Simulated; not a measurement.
**SiTe6: from a guess to a relaxed structure**

Where does this trial cell of SiTe6 go when cell and atoms are let free?

Program: an electronic-structure code. Level of theory: DFT PBE, scalar-relativistic, plane waves, PAW. These are calculated values, not measurements.

## 1. The system as given

The structure is cubic, space group Pm-3m (No. 221). Conventional cell: a = 5.940 Å, b = 5.940 Å, c = 5.940 Å, α = 90.00°, β = 90.00°, γ = 90.00°. Si (site symmetry m-3m) is surrounded by 24 Te at 4.38 Å. Te (site symmetry 4mm) has 5 Te at 2.46 Å as nearest neighbours.

As a file:

```
Si Te
1.0
     5.94028    0.00000    0.00000
     0.00000    5.94028    0.00000
     0.00000    0.00000    5.94028
Si Te
1 6
Direct
  0.00000 0.00000 0.00000
  0.20700 0.50000 0.50000
  0.50000 0.20700 0.50000
  0.79300 0.50000 0.50000
  0.50000 0.79300 0.50000
  0.50000 0.50000 0.20700
  0.50000 0.50000 0.79300
```

The cell is invented: species swapped into a database cell of GdB6 (Pm-3m, No. 221), with Si on the Gd sites and Te on the B sites. Its size is a rough estimate.

## 2. A first look at the guess

input.yaml

```yaml
crystal:
  lattice:
    - [5.94027661, 0.0, 0.0]
    - [0.0, 5.94027661, 0.0]
    - [0.0, 0.0, 5.94027661]
  atoms:
    - { symbol: Si, position: [0.0, 0.0, 0.0] }
    - { symbol: Te, position: [0.207, 0.5, 0.5] }
    - { symbol: Te, position: [0.5, 0.207, 0.5] }
    - { symbol: Te, position: [0.793, 0.5, 0.5] }
    - { symbol: Te, position: [0.5, 0.793, 0.5] }
    - { symbol: Te, position: [0.5, 0.5, 0.207] }
    - { symbol: Te, position: [0.5, 0.5, 0.793] }
basis:
  ecutwfc: 420
kpoints:
  mp_grid: { grid: [4, 4, 4] }
hamiltonian:
  xc: pbe
scf:
  occupations: { method: gaussian, width: 0.1 }
  lower_state_search: "off"
output:
  forces: true
  stress: true
  eigenvalues: true
```

Started as:

```console
$ dft run input.yaml --threads 1 --pin off --max-ram 2048MiB --backend cpu --events-out ev --progress --plain --runs-dir out
```

What it wrote, shortened:

```text
[...]
SCF converged after 11 iterations
Free energy (F): -42484.577595 eV
[...]
E sigma→0 (E₀):  -42484.548543 eV
Entropy (-TS):   -0.058104 eV (-8.301 meV/atom)
Fermi energy:    10.012152 eV
[...]
--- Forces (eV/Å), atoms counted from 1 ---
  atom   1  Si    -0.00000000     0.00000000     0.00000000
  atom   2  Te   -13.06153452    -0.00000000     0.00000000
  atom   3  Te     0.00000000   -13.06153452     0.00000000
  atom   4  Te    13.06153452     0.00000000     0.00000000
  atom   5  Te    -0.00000000    13.06153452     0.00000000
  atom   6  Te    -0.00000000    -0.00000000   -13.06153452
  atom   7  Te    -0.00000000    -0.00000000    13.06153452
[...]
--- Stress (GPa, compression-positive) ---
       64.233660      -0.000000       0.000000
       -0.000000      64.233660       0.000000
        0.000000       0.000000      64.233660
  P = ⅓ Tr σ = 64.2337 GPa (642.337 kbar)
--- Band table (eV; the first three rows and the last of 10) ---
[...]
```

Wall time 8.9 s (1 thread of Arm Neoverse V2, shared host); peak memory 0.44 GiB.

Read-out: pressure 64.2 GPa, largest force 13.06 eV/Å, gap on this mesh none (metal). A guess like this is first relaxed loosely on the coarse mesh.

(Continued in part 2 of 3.)
